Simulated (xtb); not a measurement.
# BSiSbH6O (SMILES [SiH3]O[BH][SbH2]), step by step

Aim: a structure relaxation (singlet BSiSbH6O, GFN1-xTB), then a structure relaxation (doublet C2H6S+, GFN1-xTB), then a geometry optimisation (doublet C2H12BOSSbSi+, GFN1-xTB) of BH6OSbSi and its partners. 

The calculation is run with xtb 6.7.1 later snapshot.

### 1 Starting point

BSiSbH6O has 10 atoms, charge 0, and is taken as a singlet. SMILES: `[SiH3]O[BH][SbH2]`. Geometry: a GFN2-xTB relaxation, a rough one for these elements and not checked as a minimum. This is one conformer, not always the lowest. The run starts from this shape.

Bond lengths: Si1–O2 1.622 Å, O2–B3 1.298 Å, B3–Sb4 2.259 Å, Si1–H5 1.462 Å, Si1–H6 1.461 Å, Si1–H7 1.464 Å, B3–H8 1.178 Å, Sb4–H9 1.694 Å, Sb4–H10 1.694 Å. Some angles: Si1–O2–B3 154.9°, O2–B3–Sb4 122.2°, O2–Si1–H5 103.0°, O2–Si1–H6 103.5°, O2–Si1–H7 111.9°, O2–B3–H8 119.3°, Sb4–B3–H8 118.5°, B3–Sb4–H9 93.4°, B3–Sb4–H10 92.2°, H5–Si1–H6 114.2°.

### 2 A geometry optimisation at GFN1-xTB (run 1)

The input, input.xyz:

```xyz
10
BH6OSbSi
Si    -0.89312     0.88263    -1.10658
O     -0.53850    -0.58614    -0.51655
B      0.05485    -1.41974     0.28139
Sb     1.32830    -0.72707     2.01455
H     -0.79815     0.68718    -2.55215
H     -2.25006     1.12695    -0.62192
H      0.05072     1.90087    -0.64119
H     -0.08354    -2.57739     0.11346
H      0.61836     0.81093     2.05143
H      2.51114    -0.09821     0.97756
```

On the command line:

```sh
xtb input.xyz --gfn1 -o tight --parallel 1 | tee xtb.out
```

The log of the run:

```text
* xtb version 6.7.1
   ID    Z sym.   atoms
    1   14 Si     1
    2    8 O      2
    3    5 B      3
    4   51 Sb     4
    5    1 H      5-10

           -------------------------------------------------
          |                Calculation Setup                |
           -------------------------------------------------

          program call               : xtb input.xyz --gfn1 -o tight --parallel 1
          coordinate file            : input.xyz
          omp threads                :                     1

########################################################################
[WARNING] Please study the warnings concerning your input carefully
-1- prog_main_parseArguments: The use of '--gfn1' is discouraged, please use '--gfn 1' next time
########################################################################

           -------------------------------------------------
          |                 G F N 1 - x T B                 |
           -------------------------------------------------

      * Hamiltonian:
        H0-scaling (s, p, d)           1.850000    2.250000    2.000000
        zeta-weighting                 0.000000
      * Dispersion:
        s8                             2.400000
        a1                             0.630000
        a2                             5.000000
        s9                             0.000000
      * Repulsion:
        kExp                           1.500000
        rExp                           1.000000
      * Coulomb:
        alpha                          2.000000
        third order                    atomic
        anisotropic                    false
      * Halogen bond correction:
        rad-scale                      1.300000
        damping                        0.440000

          ...................................................
          :                      SETUP                      :
          :.................................................:
          :  # basis functions                  40          :
          :  # atomic orbitals                  38          :
          :  # shells                           22          :
          :  # electrons                        24          :
          :  # halogen bonds                     0          :
          :  max. iterations                   250          :
          :  Hamiltonian                  GFN1-xTB          :
          :  restarted?                      false          :
          :  GBSA solvation                  false          :
          :  PC potential                    false          :
          :  electronic temp.          300.0000000     K    :
          :  accuracy                    1.0000000          :
          :  -> integral cutoff          0.2500000E+02      :
          :  -> integral neglect         0.1000000E-07      :
          :  -> SCF convergence          0.1000000E-05 Eh   :
          :  -> wf. convergence          0.2000000E-04 e    :
          :  Broyden damping             0.4000000          :
          :  net charge                          0          :
          :  unpaired electrons                  0          :
          ...................................................

 iter      E             dE          RMSdq      gap      omega  full diag
   1    -13.8574880 -0.138575E+02  0.622E+00    3.53       0.0  T
   2    -13.9071966 -0.497086E-01  0.348E+00    3.33       1.0  T
   3    -13.9082741 -0.107748E-02  0.104E+00    3.14       1.0  T
[... 7 lines of this table left out ...]
  11    -13.9127475 -0.167862E-09  0.260E-05    3.23    1215.7  T

   *** convergence criteria satisfied after 11 iterations ***

         #    Occupation            Energy/Eh            Energy/eV
      -------------------------------------------------------------
         1        2.0000           -0.8267626             -22.4974
       ...           ...                  ...                  ...
         6        2.0000           -0.5631781             -15.3249
         7        2.0000           -0.4965985             -13.5131
         8        2.0000           -0.4574713             -12.4484
[... 8 lines of this table left out ...]
        17                         -0.1476863              -4.0187
       ...                                ...                  ...
        38                          1.3682086              37.2309
      -------------------------------------------------------------
                  HL-Gap            0.1185833 Eh            3.2268 eV
             Fermi-level           -0.3179622 Eh           -8.6522 eV

 SCC (total)                   0 d,  0 h,  0 min,  0.007 sec
 SCC setup                      ...        0 min,  0.000 sec (  0.848%)
 Dispersion                     ...        0 min,  0.000 sec (  0.394%)
 classical contributions        ...        0 min,  0.000 sec (  0.083%)
 integral evaluation            ...        0 min,  0.001 sec ( 22.239%)
 iterations                     ...        0 min,  0.002 sec ( 36.995%)
 molecular gradient             ...        0 min,  0.003 sec ( 38.093%)
 printout                       ...        0 min,  0.000 sec (  1.197%)

[... 3 lines left out ...]
         :: total energy             -13.814324270431 Eh    ::
[... 31 lines left out ...]
          :   energy convergence         0.1000000E-05 Eh   :
          :   grad. convergence          0.8000000E-03 Eh/α :
[... 26 lines left out ...]
 * total energy  :   -13.8143243 Eh     change       -0.5609735E-11 Eh
[... 16 lines left out ...]
 * total energy  :   -13.8188957 Eh     change       -0.4571461E-02 Eh
[... 16 lines left out ...]
 * total energy  :   -13.8166906 Eh     change        0.2205152E-02 Eh
[... 16 lines left out ...]
 * total energy  :   -13.8199771 Eh     change       -0.3286477E-02 Eh
[... 16 lines left out ...]
 * total energy  :   -13.8186538 Eh     change        0.1323273E-02 Eh
[... 16 lines left out ...]
 * total energy  :   -13.8212570 Eh     change       -0.2603184E-02 Eh
[... 18 lines left out ...]
 * total energy  :   -13.8214235 Eh     change       -0.1665755E-03 Eh
[... 18 lines left out ...]
 * total energy  :   -13.8218580 Eh     change       -0.4344989E-03 Eh
[... 18 lines left out ...]
 * total energy  :   -13.8224682 Eh     change       -0.6101736E-03 Eh
[... 18 lines left out ...]
 * total energy  :   -13.8227802 Eh     change       -0.3119799E-03 Eh
[... 18 lines left out ...]
 * total energy  :   -13.8229160 Eh     change       -0.1357910E-03 Eh
[... 18 lines left out ...]
 * total energy  :   -13.8230315 Eh     change       -0.1154798E-03 Eh
[... 18 lines left out ...]
 * total energy  :   -13.8231393 Eh     change       -0.1078634E-03 Eh
[... 18 lines left out ...]
 * total energy  :   -13.8231862 Eh     change       -0.4685109E-04 Eh
[... 18 lines left out ...]
 * total energy  :   -13.8233250 Eh     change       -0.1388095E-03 Eh
[... 18 lines left out ...]
 * total energy  :   -13.8234715 Eh     change       -0.1464636E-03 Eh
[... 18 lines left out ...]
 * total energy  :   -13.8236478 Eh     change       -0.1763707E-03 Eh
[... 18 lines left out ...]
 * total energy  :   -13.8237595 Eh     change       -0.1116725E-03 Eh
[... 18 lines left out ...]
 * total energy  :   -13.8238491 Eh     change       -0.8956183E-04 Eh
[... 17 lines left out ...]
 * total energy  :   -13.8238937 Eh     change       -0.4465333E-04 Eh
[... 29 lines left out ...]
 * total energy  :   -13.8239339 Eh     change       -0.4022940E-04 Eh
[... 18 lines left out ...]
 * total energy  :   -13.8239459 Eh     change       -0.1194779E-04 Eh
[... 18 lines left out ...]
 * total energy  :   -13.8239535 Eh     change       -0.7592216E-05 Eh
[... 18 lines left out ...]
 * total energy  :   -13.8239599 Eh     change       -0.6376276E-05 Eh
[... 17 lines left out ...]
 * total energy  :   -13.8239852 Eh     change       -0.2535009E-04 Eh
[... 17 lines left out ...]
 * total energy  :   -13.8240001 Eh     change       -0.1489311E-04 Eh
[... 18 lines left out ...]
 * total energy  :   -13.8240188 Eh     change       -0.1867684E-04 Eh
[... 17 lines left out ...]
 * total energy  :   -13.8240522 Eh     change       -0.3342786E-04 Eh
[... 18 lines left out ...]
 * total energy  :   -13.8240808 Eh     change       -0.2858362E-04 Eh
[... 17 lines left out ...]
 * total energy  :   -13.8240939 Eh     change       -0.1315237E-04 Eh
[... 18 lines left out ...]
 * total energy  :   -13.8241085 Eh     change       -0.1455870E-04 Eh
[... 17 lines left out ...]
 * total energy  :   -13.8241206 Eh     change       -0.1213101E-04 Eh
[... 17 lines left out ...]
 * total energy  :   -13.8241230 Eh     change       -0.2332729E-05 Eh
[... 17 lines left out ...]
 * total energy  :   -13.8241251 Eh     change       -0.2146948E-05 Eh
[... 16 lines left out ...]
 * total energy  :   -13.8241255 Eh     change       -0.3452092E-06 Eh
[... 4 lines left out ...]
   *** GEOMETRY OPTIMIZATION CONVERGED AFTER 35 ITERATIONS ***
[... 2 lines left out ...]
 total energy gain   :        -0.0098012 Eh       -6.1503 kcal/mol
[... 15 lines left out ...]
 final structure:
[... 34 lines left out ...]
          |                Final Singlepoint                |
[... 19 lines left out ...]
          :  -> SCF convergence          0.1000000E-05 Eh   :
          :  -> wf. convergence          0.2000000E-04 e    :
[... 10 lines left out ...]
   *** convergence criteria satisfied after 3 iterations ***

         #    Occupation            Energy/Eh            Energy/eV
      -------------------------------------------------------------
         1        2.0000           -0.8350749             -22.7235
       ...           ...                  ...                  ...
         6        2.0000           -0.5624202             -15.3042
         7        2.0000           -0.4971061             -13.5269
         8        2.0000           -0.4617802             -12.5657
[... 8 lines of this table left out ...]
        17                         -0.1400309              -3.8104
       ...                                ...                  ...
        38                          1.4382644              39.1372
      -------------------------------------------------------------
                  HL-Gap            0.1234667 Eh            3.3597 eV
             Fermi-level           -0.3287984 Eh           -8.9471 eV

 SCC (total)                   0 d,  0 h,  0 min,  0.005 sec
 SCC setup                      ...        0 min,  0.000 sec (  0.813%)
 Dispersion                     ...        0 min,  0.000 sec (  0.335%)
 classical contributions        ...        0 min,  0.000 sec (  0.116%)
 integral evaluation            ...        0 min,  0.001 sec ( 30.187%)
 iterations                     ...        0 min,  0.001 sec ( 12.811%)
 molecular gradient             ...        0 min,  0.002 sec ( 53.777%)
 printout                       ...        0 min,  0.000 sec (  1.767%)

         :::::::::::::::::::::::::::::::::::::::::::::::::::::
         ::                     SUMMARY                     ::
         :::::::::::::::::::::::::::::::::::::::::::::::::::::
         :: total energy             -13.824125456104 Eh    ::
         :: gradient norm              0.000187883077 Eh/a0 ::
         :: HOMO-LUMO gap              3.359701139195 eV    ::
         ::.................................................::
         :: SCC energy               -13.910572606530 Eh    ::
         :: -> electrostatic           0.033316995511 Eh    ::
         :: repulsion energy           0.089815765464 Eh    ::
         :: dispersion energy         -0.003368615038 Eh    ::
         :: halogen bond corr.         0.000000000000 Eh    ::
         :: add. restraining           0.000000000000 Eh    ::
         :: total charge              -0.000000000000 e     ::
         :::::::::::::::::::::::::::::::::::::::::::::::::::::

           -------------------------------------------------
          |                Property Printout                |
           -------------------------------------------------

    * Orbital Energies and Occupations

         #    Occupation            Energy/Eh            Energy/eV
      -------------------------------------------------------------
         1        2.0000           -0.8350749             -22.7235
         2        2.0000           -0.7833314             -21.3155
         3        2.0000           -0.6537621             -17.7898
[... 19 lines of this table left out ...]
        23                         -0.0494921              -1.3467
       ...                                ...                  ...
        38                          1.4382644              39.1372
      -------------------------------------------------------------
                  HL-Gap            0.1234667 Eh            3.3597 eV
             Fermi-level           -0.3287984 Eh           -8.9471 eV

  Mulliken/CM5 charges         n(s)   n(p)   n(d)
     1      0.34969  0.09099   1.183  1.738  0.729
     2     -0.39191 -0.38715   1.640  4.752  0.000
     3      0.33555  0.13876   1.033  1.632  0.000
[... 6 lines of this table left out ...]
    10     -0.08098 -0.03304   1.081  0.000  0.000

Wiberg/Mayer (AO) data.
largest (>0.10) Wiberg bond orders for each atom

 ---------------------------------------------------------------------------
     #   Z sym  total        # sym  WBO       # sym  WBO       # sym  WBO
 ---------------------------------------------------------------------------
     1  14      4.286 --     2      1.375     7      0.946     6      0.945
                             5      0.945
     2   8      2.500 --     1      1.375     3      1.103
     3   5      3.104 --     2      1.103     4      0.976     8      0.928
     4  51      2.955 --     3      0.976     9      0.967    10      0.966
[... 5 lines of this table left out ...]
    10   1      0.993 --     4      0.966
 ---------------------------------------------------------------------------

Topologies differ in total number of bonds
Writing topology from bond orders to xtbtopo.mol

 dipole moment from electron density (au)
     X       Y       Z
  -0.5416  -0.3050   0.5218  total (Debye):    2.063

           -------------------------------------------------
          |                Geometry Summary                 |
           -------------------------------------------------

      molecular mass/u    :      182.7033598
   center of mass at/Å    :        0.4638505      -0.3793310       1.3411918
  moments of inertia/u·Å² :        0.3747946E+02   0.6007992E+03   0.6267423E+03
rotational constants/cm⁻¹ :        0.4497832E+00   0.2805868E-01   0.2689723E-01

 * 9 selected distances

     #   Z          #   Z                                           value/Å
     1  14          2   8                                         1.6198375
     2   8          3   5                                         1.3732989
     3   5          4  51                                         2.2474688 (max)
     1  14          5   1                                         1.4483498
     1  14          6   1                                         1.4468610
     1  14          7   1                                         1.4476167
     3   5          8   1                                         1.2064841 (min)
     4  51          9   1                                         1.6905638
     4  51         10   1                                         1.6941533

 * 6 distinct bonds (by element types)

   Z      Z             #   av. dist./Å        max./Å        min./Å
   1 H    5 B           1     1.2064841     1.2064841     1.2064841
   5 B    8 O           1     1.3732989     1.3732989     1.3732989
   1 H   14 Si          3     1.4476092     1.4483498     1.4468610
   8 O   14 Si          1     1.6198375     1.6198375     1.6198375
   1 H   51 Sb          2     1.6923585     1.6941533     1.6905638
   5 B   51 Sb          1     2.2474688     2.2474688     2.2474688

optimized geometry written to: xtbopt.xyz

           -------------------------------------------------
          | TOTAL ENERGY              -13.824125456104 Eh   |
          | GRADIENT NORM               0.000187883077 Eh/α |
          | HOMO-LUMO GAP               3.359701139195 eV   |
           -------------------------------------------------

------------------------------------------------------------------------
------------------------------------------------------------------------
 total:
 * wall-time:     0 d,  0 h,  0 min,  0.201 sec
 *  cpu-time:     0 d,  0 h,  0 min,  0.201 sec
 * ratio c/w:     1.000 speedup
 SCF:
 * wall-time:     0 d,  0 h,  0 min,  0.007 sec
 *  cpu-time:     0 d,  0 h,  0 min,  0.007 sec
 * ratio c/w:     1.000 speedup
 ANC optimizer:
 * wall-time:     0 d,  0 h,  0 min,  0.190 sec
 *  cpu-time:     0 d,  0 h,  0 min,  0.190 sec
 * ratio c/w:     1.000 speedup
```

Standard error:

```text
normal termination of xtb
```

Run time: 0.21 s. Hardware: 1 thread of Arm Neoverse V2, shared host.

Step by step:

| step | energy from the first frame kept (eV) |
| --- | --- |
| 0 | 0.0000 |
| 2 | -0.0644 |
| 4 | -0.1178 |
| 6 | -0.1932 |
| 8 | -0.2216 |
| 10 | -0.2338 |
| 12 | -0.2399 |
| 14 | -0.2449 |
| 16 | -0.2537 |
| 18 | -0.2592 |
| 20 | -0.2615 |
| 22 | -0.2620 |
| 24 | -0.2629 |
| 26 | -0.2638 |
| 28 | -0.2655 |
| 30 | -0.2662 |
| 32 | -0.2666 |
| 34 | -0.2667 |

After the run. Bond lengths: Si1–O2 1.620 Å, O2–B3 1.373 Å, B3–Sb4 2.247 Å, Si1–H5 1.448 Å, Si1–H6 1.447 Å, Si1–H7 1.448 Å, B3–H8 1.206 Å, Sb4–H9 1.691 Å, Sb4–H10 1.694 Å. Some angles: Si1–O2–B3 176.9°, O2–B3–Sb4 120.2°, O2–Si1–H5 108.9°, O2–Si1–H6 106.9°, O2–Si1–H7 108.0°, O2–B3–H8 115.1°, Sb4–B3–H8 124.4°, B3–Sb4–H9 90.8°, B3–Sb4–H10 90.2°, H5–Si1–H6 111.1°.

(Part 1 of 3 ends here.)
